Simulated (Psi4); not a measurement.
**NBrO (nitrosyl bromide): B3LYP/6-31G(d) (spherical functions, sweep point 8)**

Aim: the vertical ionisation energy of NBrO (nitrosyl bromide) at B3LYP/6-31G* (spherical functions, sweep point 8), from 2 runs. 

The calculation is run with Psi4 1.11.

4 further runs of the same task are left out: 4 set aside as unsound or not needed.

## 1. The molecule

NBrO has 3 atoms, charge 0, and is taken as a singlet. As SMILES, `O=NBr`. The coordinates come from a GFN2-xTB relaxation.

Bond lengths: O1–N2 1.157 Å, N2–Br3 1.983 Å. Angles: O1–N2–Br3 116.9°.

## 2. A single-point energy at B3LYP/6-31G(d) (spherical functions, sweep point 8)

File job.dat:

```
memory 1600 MB

molecule mol {
  0 1
  O      1.77770316    -1.20664682     0.84816578
  N     -0.14127593    -1.09995289    -0.19558665
  Br    -1.63642723     2.30659971    -0.65257912
  units au
  symmetry c1
}

set {
  basis 6-31G*
  reference rks
  puream true
  scf_type pk
  dft_radial_points 250
  dft_spherical_points 1202
}

E, wfn = energy('b3lyp', return_wfn=True)
```

Launch:

```console
$ psi4 job.dat job.out -n 1
```

job.out, cut to the lines that bear on the results:

```text
[...]
  Running in c1 symmetry.
[...]
  Nuclear repulsion =  145.618835837155189
[...]
  Multiplicity = 1
[...]
  Nalpha       = 25
  Nbeta        = 25
[...]
    Number of basis functions: 60
[...]
   @RKS iter   1: -2703.42666087326234   -1.44538e+00   2.47925e-02 ADIIS/DIIS
[...]
   @RKS iter  10: -2703.76247966930850   -3.62861e-08   5.86425e-07 DIIS
[...]
    Orbital Energies [Eh]
    ---------------------
    Doubly Occupied:
       1A   -482.826375     2A    -62.522519     3A    -56.341346
       4A    -56.338765     5A    -56.337893     6A    -19.302501
       7A    -14.547777     8A     -8.719622     9A     -6.548261
      10A     -6.538714    11A     -6.535873    12A     -2.642652
      13A     -2.640445    14A     -2.638242    15A     -2.630718
      16A     -2.630577    17A     -1.275781    18A     -0.819705
      19A     -0.687225    20A     -0.549636    21A     -0.540476
      22A     -0.524521    23A     -0.313220    24A     -0.304839
      25A     -0.285785
[...]
  @RKS Final Energy: -2703.76247966930850
   => Energetics <=
    Nuclear Repulsion Energy =            145.6188358371551885
    One-Electron Energy =               -4048.2534500690835557
    Two-Electron Energy =                1284.7174313429288759
    DFT Exchange-Correlation Energy =     -85.8452967803087148
    Empirical Dispersion Energy =           0.0000000000000000
    VV10 Nonlocal Energy =                  0.0000000000000000
    Total Energy =                      -2703.7624796693080498
[...]
 Multipole Moments:
 ------------------------------------------------------------------------------------
     Multipole            Electronic (a.u.)      Nuclear  (a.u.)        Total (a.u.)
 ------------------------------------------------------------------------------------
 L = 1.  Multiply by 2.5417464519 to convert [e a0] to [Debye]
 Dipole X            :         -3.1090315            3.3163289            0.2072974
 Dipole Y            :          3.9979321           -4.2751140           -0.2771819
 Dipole Z            :         -0.0000000           -0.0000000           -0.0000000
 Magnitude           :                                                    0.3461243
[...]
```

Run time: 14 s. Hardware: 1 thread of AMD EPYC 9R14 (Zen 4), shared host; peak memory 0.86 GiB.

## 3. The doublet cation at the same level

File input.dat:

```
memory 1600 mb

molecule {
  1 2
  O      1.77770316    -1.20664682     0.84816578
  N     -0.14127593    -1.09995289    -0.19558665
  Br    -1.63642723     2.30659971    -0.65257912
  units bohr
  symmetry c1
}

set {
  reference uks
  puream true
  scf_type pk
  dft_radial_points 250
  dft_spherical_points 1202
  maxiter 150
}

E, wfn = energy("b3lyp/6-31G*", return_wfn=True)
```

Launch:

```console
$ psi4 -i input.dat -o output.dat -n 1
```

output.dat, cut to the lines that bear on the results:

```text
[...]
  Running in c1 symmetry.
[...]
  Nuclear repulsion =  145.618835837155189
[...]
  Multiplicity = 2
[...]
  Nalpha       = 25
  Nbeta        = 24
[...]
    Number of basis functions: 60
[...]
   @UKS iter   1: -2703.06212678922157   -1.08085e+00   2.40998e-02 DIIS/ADIIS
[...]
   @UKS iter  15: -2703.36906327004181   -4.96707e-08   6.04936e-07 DIIS
[...]
   @S^2 Observed:                7.695406648E-01
[...]
    Orbital Energies [Eh]
    ---------------------
    Alpha Occupied:
       1A   -483.157126     2A    -62.850653     3A    -56.672996
       4A    -56.665782     5A    -56.665350     6A    -19.639125
       7A    -14.874913     8A     -9.047050     9A     -6.883870
      10A     -6.861229    11A     -6.860007    12A     -2.975561
      13A     -2.969925    14A     -2.969038    15A     -2.951803
      16A     -2.951794    17A     -1.590864    18A     -1.135207
      19A     -0.996323    20A     -0.865981    21A     -0.840490
      22A     -0.840026    23A     -0.614948    24A     -0.601223
      25A     -0.598540
    Alpha Virtual:
[...]
  @UKS Final Energy: -2703.36906327004181
   => Energetics <=
    Nuclear Repulsion Energy =            145.6188358371551885
    One-Electron Energy =               -4032.4301721172846555
    Two-Electron Energy =                1268.9700003593766269
    DFT Exchange-Correlation Energy =     -85.5277273492886962
    Empirical Dispersion Energy =           0.0000000000000000
    VV10 Nonlocal Energy =                  0.0000000000000000
    Total Energy =                      -2703.3690632700418064
[...]
 Multipole Moments:
 ------------------------------------------------------------------------------------
     Multipole            Electronic (a.u.)      Nuclear  (a.u.)        Total (a.u.)
 ------------------------------------------------------------------------------------
 L = 1.  Multiply by 2.5417464519 to convert [e a0] to [Debye]
 Dipole X            :         -2.7970036            3.3163289            0.5193253
 Dipole Y            :          3.6198937           -4.2751140           -0.6552203
 Dipole Z            :          0.0000000           -0.0000000            0.0000000
 Magnitude           :                                                    0.8360697
[...]
```

Run time: 31 s. Hardware: 1 thread of AMD EPYC 9R14 (Zen 4), shared host; peak memory 0.86 GiB.

## 4. Results

At B3LYP/6-31G* (spherical functions, sweep point 8):

| quantity | value |
| --- | --- |
| singlet NBrO: total energy | -2703.76248 Eh |
| singlet NBrO: dipole moment | 0.88 D |
| singlet NBrO: HOMO energy | -7.78 eV |
| singlet NBrO: LUMO energy | -3.69 eV |
| singlet NBrO: HOMO–LUMO gap | 4.09 eV |
| doublet cation: total energy | -2703.36906 Eh |
| doublet cation: HOMO energy (highest over α and β) | -15.88 eV |
| doublet cation: LUMO energy (lowest over α and β) | -13.64 eV |
| doublet cation: ⟨S²⟩ | 0.770 |
| vertical ionisation energy (to the doublet cation) | 10.705 eV |

What this shows: Removing an electron at fixed nuclei costs 10.71 eV (1033 kJ/mol). The negative HOMO energy of the first species, 7.78 eV, lies 2.93 eV below that difference.
